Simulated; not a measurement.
This script makes vertical energies of changing the electron count of C2H5FOSi, SMILES F[SiH]1COC1 with the program's Python interface.

The script, `ip.py`:
```python
"""Removing and adding an electron on C2H5FOSi at fixed geometry."""

import dft as az
from ase import Atoms


def energy(molecule, charge=0, unpaired=0):
    calc = (
        molecule.calculation()
        .basis(gaussian="def2-SVPD")
        .functional("pbe0")
    )
    if charge:
        calc = calc.charge(charge)
    if unpaired:
        calc = calc.spin("collinear", total=unpaired)
    return calc.run(threads=1, pin="off").report["free_energy_ev"]

atoms = Atoms(["F", "Si", "C", "O", "C", "H", "H", "H", "H", "H"], positions=[
    [-2.1695, -0.0799, -0.5296],
    [-0.934, 0.2136, 0.3676],
    [0.3055, -1.1234, 0.2312],
    [1.119, -0.3894, -0.787],
    [0.5095, 0.9131, -0.5772],
    [-1.2359, 0.788, 1.7156],
    [0.995, -1.2797, 1.1289],
    [0.0169, -2.073, -0.1262],
    [1.2057, 1.5568, 0.0571],
    [0.2711, 1.4226, -1.4774],
])
molecule = az.Crystal.molecule_from_ase(atoms)

# total-energy differences at one geometry
parent = energy(molecule, 0, 0)
cation = energy(molecule, 1, 1)
print(f"E(N)   = {parent:.5f} eV")
print(f"E(N-1) = {cation:.5f} eV  (1 unpaired)")
print(f"vertical ionisation energy {cation - parent:.3f} eV")
anion = energy(molecule, -1, 1)
print(f"E(N+1) = {anion:.5f} eV  (1 unpaired)")
print(f"vertical electron affinity {parent - anion:.3f} eV" + ("" if anion < parent else " (unbound in this basis)"))
print(f"fundamental gap IP - EA = {cation + anion - 2 * parent:.3f} eV")
```

What does it cost to change the electron count at this fixed geometry?

At this unrelaxed geometry removing an electron costs 9.76 eV and an added one is unbound in this basis (by 1.48 eV).

The run itself:

```console
$ python ip.py
E(N)   = -14778.99542 eV
E(N-1) = -14769.23136 eV  (1 unpaired)
vertical ionisation energy 9.764 eV
E(N+1) = -14777.51796 eV  (1 unpaired)
vertical electron affinity -1.477 eV (unbound in this basis)
fundamental gap IP - EA = 11.242 eV
```

Total energies depend on the basis set; only differences at equal settings carry meaning. The geometry is a force-field or estimated start, not a minimum of this method, and the basis set is short of its limit. All parts are taken at fixed geometry, without zero-point energy. At an unrelaxed start these energies can be a whole eV from those at the minimum, and a small affinity can change sign. A negative electron affinity means that the anion is unbound here; its size hangs on the basis and tends to about zero as the basis grows, and so does its part in any gap built on it. Finished in 65 s on 1 thread of Arm Neoverse V2, with other jobs on the host, peak memory 0.56 GiB.
